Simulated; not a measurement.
# Al20N20 slab: single point and relaxing the atoms, part 2 of 2

Aim: for Al20N20 slab, 3 runs in a chain (single point and relaxing the atoms).

DFT PBE, scalar-relativistic, plane waves, PAW, and further levels as typed in the inputs.

## 3. Relaxing the atoms: PBEsol

It takes the final geometry of step 2.

Contents of input.yaml:

```yaml
crystal:
  lattice:
    - [3.11, 0.0, 0.0]
    - [0.0, 4.98, 0.0]
    - [0.0, 0.0, 40.1378307205]
  atoms:
    - { symbol: Al, position: [0.0, 0.0, 0.1868561371] }
    - { symbol: "N", position: [0.0, 0.38, 0.1868561371] }
    - { symbol: Al, position: [0.5, 0.5, 0.2092235559] }
    - { symbol: "N", position: [0.5, 0.88, 0.2092235559] }
    - { symbol: Al, position: [0.5, 0.0, 0.2539583934] }
    - { symbol: "N", position: [0.5, 0.38, 0.2539583934] }
    - { symbol: Al, position: [0.0, 0.5, 0.2763258122] }
    - { symbol: "N", position: [0.0, 0.88, 0.2763258122] }
    - { symbol: Al, position: [0.0, 0.0, 0.3210606498] }
    - { symbol: "N", position: [0.0, 0.38, 0.3210606498] }
    - { symbol: Al, position: [0.5, 0.5, 0.3434280685] }
    - { symbol: "N", position: [0.5, 0.88, 0.3434280685] }
    - { symbol: Al, position: [0.5, 0.0, 0.3881629061] }
    - { symbol: "N", position: [0.5, 0.38, 0.3881629061] }
    - { symbol: Al, position: [0.0, 0.5, 0.4105303249] }
    - { symbol: "N", position: [0.0, 0.88, 0.4105303249] }
    - { symbol: Al, position: [0.0, 0.0, 0.4552651624] }
    - { symbol: "N", position: [0.0, 0.38, 0.4552651624] }
    - { symbol: Al, position: [0.5, 0.5, 0.4776325812] }
    - { symbol: "N", position: [0.5, 0.88, 0.4776325812] }
    - { symbol: Al, position: [0.5, 0.0, 0.5223674188] }
    - { symbol: "N", position: [0.5, 0.38, 0.5223674188] }
    - { symbol: Al, position: [0.0, 0.5, 0.5447348376] }
    - { symbol: "N", position: [0.0, 0.88, 0.5447348376] }
    - { symbol: Al, position: [0.0, 0.0, 0.5894696751] }
    - { symbol: "N", position: [0.0, 0.38, 0.5894696751] }
    - { symbol: Al, position: [0.5, 0.5, 0.6118370939] }
    - { symbol: "N", position: [0.5, 0.88, 0.6118370939] }
    - { symbol: Al, position: [0.5, 0.0, 0.6565719315] }
    - { symbol: "N", position: [0.5, 0.38, 0.6565719315] }
    - { symbol: Al, position: [0.0, 0.5, 0.6789393502] }
    - { symbol: "N", position: [0.0, 0.88, 0.6789393502] }
    - { symbol: Al, position: [0.0, 0.0, 0.7236741878] }
    - { symbol: "N", position: [0.0, 0.38, 0.7236741878] }
    - { symbol: Al, position: [0.5, 0.5, 0.7460416066] }
    - { symbol: "N", position: [0.5, 0.88, 0.7460416066] }
    - { symbol: Al, position: [0.5, 0.0, 0.7907764441] }
    - { symbol: "N", position: [0.5, 0.38, 0.7907764441] }
    - { symbol: Al, position: [0.0, 0.5, 0.8131438629] }
    - { symbol: "N", position: [0.0, 0.88, 0.8131438629] }
scf:
  occupations: { method: gaussian, width: 0.02 }
output:
  forces: true
  stress: false
kpoints:
  mp_grid: { grid: [6, 4, 1] }
hamiltonian:
  xc: pbesol
relax:
  f_tol: 0.02
  max_steps: 120
```

Started as:

```bash
$ dft run input.yaml --threads 4 --pin off --max-ram 11776MiB --backend cpu --events-out ev --progress --plain --runs-dir out
```

The program printed (excerpt; [...] marks lines left out):

```text
Warning: RAYON_NUM_THREADS=4 ignored (pool sized by the plan → 4); use --threads N
[...]
Pseudopotentials: kind: paw
Pseudopotential: Al, paw, valence charge 3, recommended cutoff 420 eV (normal), Al.paw
Pseudopotential: N, paw, valence charge 5, recommended cutoff 420 eV (normal), N.paw
Functional definition: PBEsol
[...]
Crystal: 40 atoms, lattice volume = 621.647 Å³
Basis set: ecut = 420 eV, 12193 PW (Γ), exchange–correlation on 48×72×540 points (8 copies of the dense FFT grid, shifted against one another)
Bands: 120, of which v1, the nominal top of the filled ones, is band 80 counted from 1 (79 counted from 0)
Symmetry: 4 space group operations
Space group: Pmc21 (ITA 26), of the structure as read, at distance tolerance 8.5e-5 Å
k-points: 12 of 24 (time reversal used)
[...]
    - { symbol: N, position: [0.5, 0.8805508964989626, 0.612070110320691] }
    - { symbol: Al, position: [0.5, -0.0018684061642634626, 0.6569150883726311] }
    - { symbol: N, position: [0.5, 0.38039805778451596, 0.6568163322505208] }
    - { symbol: Al, position: [3.701106329019884e-36, 0.4990056422137893, 0.6790807801357498] }
    - { symbol: N, position: [3.701106329019884e-36, 0.8805675000133912, 0.6792811401575981] }
    - { symbol: Al, position: [3.701106329019884e-36, -0.0036344872452592518, 0.7244026742640035] }
    - { symbol: N, position: [1.1441982311283693e-35, 0.37964335065962734, 0.7239929775020539] }
    - { symbol: Al, position: [0.5, 0.5010923476787373, 0.7454927137850959] }
    - { symbol: N, position: [0.5, 0.880737219476795, 0.7464373471951947] }
    - { symbol: Al, position: [0.5, -0.007709891109935741, 0.793249373043286] }
    - { symbol: N, position: [0.5, 0.374435161034043, 0.7913386290692267] }
    - { symbol: Al, position: [-1.2015290938720106e-34, 0.5245195135193289, 0.8072369055980513] }
    - { symbol: N, position: [3.701106329019884e-36, 0.8767162388236288, 0.8126842339536476] }
```

Run time: 1.9 min. Hardware: 4 threads of Intel Xeon at 2.70GHz, shared host; peak memory 1.9 GiB.

The steps of the relaxation:

| step | energy from step 1 (eV/cell) | largest force component (eV/Å) |
| --- | --- | --- |
| 1 | 0.0000 | 1.9014 |
| 2 | -0.6770 | 1.0868 |
| 3 | -0.9284 | 0.8281 |
| 4 | -0.9664 | 0.0977 |
| 5 | -0.9679 | 0.0388 |
| 6 | -0.9680 | 0.0043 |

Step 1 is the start.

## 4. Single point: PBE

It takes the final geometry of step 3.

Contents of input.yaml:

```yaml
crystal:
  lattice:
    - [3.11, 0.0, 0.0]
    - [0.0, 4.98, 0.0]
    - [0.0, 0.0, 40.1378307205]
  atoms:
    - { symbol: Al, position: [0.0, 0.0245195135, 0.1927630944] }
    - { symbol: "N", position: [0.0, 0.3767162388, 0.187315766] }
    - { symbol: Al, position: [0.5, 0.4922901089, 0.206750627] }
    - { symbol: "N", position: [0.5, 0.874435161, 0.2086613709] }
    - { symbol: Al, position: [0.5, 0.0010923477, 0.2545072862] }
    - { symbol: "N", position: [0.5, 0.3807372195, 0.2535626528] }
    - { symbol: Al, position: [0.0, 0.4963655128, 0.2755973257] }
    - { symbol: "N", position: [0.0, 0.8796433507, 0.2760070225] }
    - { symbol: Al, position: [0.0, -0.0009943578, 0.3209192199] }
    - { symbol: "N", position: [0.0, 0.3805675, 0.3207188598] }
    - { symbol: Al, position: [0.5, 0.4981315938, 0.3430849116] }
    - { symbol: "N", position: [0.5, 0.8803980578, 0.3431836677] }
    - { symbol: Al, position: [0.5, -0.0014471285, 0.3879888797] }
    - { symbol: "N", position: [0.5, 0.3805508965, 0.3879298897] }
    - { symbol: Al, position: [0.0, 0.4984110351, 0.4103591244] }
    - { symbol: "N", position: [0.0, 0.8805223326, 0.4103976046] }
    - { symbol: Al, position: [0.0, -0.0015123477, 0.4551858987] }
    - { symbol: "N", position: [0.0, 0.3805526465, 0.4551558892] }
    - { symbol: Al, position: [0.5, 0.4984700806, 0.4775926808] }
    - { symbol: "N", position: [0.5, 0.880550238, 0.4776193326] }
    - { symbol: Al, position: [0.5, -0.0015299194, 0.5224073192] }
    - { symbol: "N", position: [0.5, 0.380550238, 0.5223806674] }
    - { symbol: Al, position: [0.0, 0.4984876523, 0.5448141013] }
    - { symbol: "N", position: [0.0, 0.8805526465, 0.5448441108] }
    - { symbol: Al, position: [0.0, -0.0015889649, 0.5896408756] }
    - { symbol: "N", position: [0.0, 0.3805223326, 0.5896023954] }
    - { symbol: Al, position: [0.5, 0.4985528715, 0.6120111203] }
    - { symbol: "N", position: [0.5, 0.8805508965, 0.6120701103] }
    - { symbol: Al, position: [0.5, -0.0018684062, 0.6569150884] }
    - { symbol: "N", position: [0.5, 0.3803980578, 0.6568163323] }
    - { symbol: Al, position: [0.0, 0.4990056422, 0.6790807801] }
    - { symbol: "N", position: [0.0, 0.8805675, 0.6792811402] }
    - { symbol: Al, position: [0.0, -0.0036344872, 0.7244026743] }
    - { symbol: "N", position: [0.0, 0.3796433507, 0.7239929775] }
    - { symbol: Al, position: [0.5, 0.5010923477, 0.7454927138] }
    - { symbol: "N", position: [0.5, 0.8807372195, 0.7464373472] }
    - { symbol: Al, position: [0.5, -0.0077098911, 0.793249373] }
    - { symbol: "N", position: [0.5, 0.374435161, 0.7913386291] }
    - { symbol: Al, position: [0.0, 0.5245195135, 0.8072369056] }
    - { symbol: "N", position: [0.0, 0.8767162388, 0.812684234] }
scf:
  occupations: { method: gaussian, width: 0.02 }
output: {}
kpoints:
  mp_grid: { grid: [6, 4, 1] }
hamiltonian:
  xc: pbe
```

Started as:

```bash
$ dft run input.yaml --threads 4 --pin off --max-ram 11776MiB --backend cpu --events-out ev --progress --plain --runs-dir out
```

The program printed (excerpt; [...] marks lines left out):

```text
Warning: RAYON_NUM_THREADS=4 ignored (pool sized by the plan → 4); use --threads N
[...]
[... 4 set-up lines as earlier in the session ...]
[...]
Crystal: 40 atoms, lattice volume = 621.647 Å³
Basis set: ecut = 420 eV, 12193 PW (Γ)
Bands: 120, of which v1, the nominal top of the filled ones, is band 80 counted from 1 (79 counted from 0)
[... 2 set-up lines as earlier in the session ...]
k-points: 12 of 24 (time reversal used)
[...]
SCF iter   1: F=—  HF=-18480.760155 eV  |F-HF|=—  |Δ(HF+E_count)|=         —  Δρ=1.13e-3  dr2=1.91e-2  ethr=1.77e-3  ⟨swp⟩=9.4  Hψ=8044  notcnv=0  defer=261
[...]
SCF iter   8: F=-18480.765000 eV  HF=-18480.765000 eV  |F-HF|=9.63e-9  |Δ(HF+E_count)|=   2.89e-8  Δρ=1.36e-6  dr2=1.14e-8  ethr=6.25e-11  ⟨swp⟩=3.0  Hψ=2677  notcnv=0
[...]
SCF converged after 8 iterations
Free energy (F): -18480.765000 eV
[...]
E sigma→0 (E₀):  -18480.765000 eV
Fermi energy:    4.591148 eV
[...]
```

It took 23 s on 4 threads of Intel Xeon at 2.70GHz, shared host; peak memory 1.8 GiB.

## 5. The runs side by side

This closing draws on all 2 parts.

| step | level | energy above the lowest (eV) | gap on the mesh (eV) | time |
| --- | --- | --- | --- | --- |
| 2 | PBE | 0.914 | 1.52 | 52 s |
| 3 | PBEsol | n/a | n/a | 1.9 min |
| 4 | PBE | 0.000 | n/a | 23 s |

Energies compare only among runs of one formula, size, charge, level and basis; each such set counts from its lowest member.

In words: The final runs have no spin polarisation, so no magnetic state was tried and one may lie lower.

These are semilocal Kohn-Sham gaps, which aren't the measured quantity. Such gaps usually fall short of the measured ones.
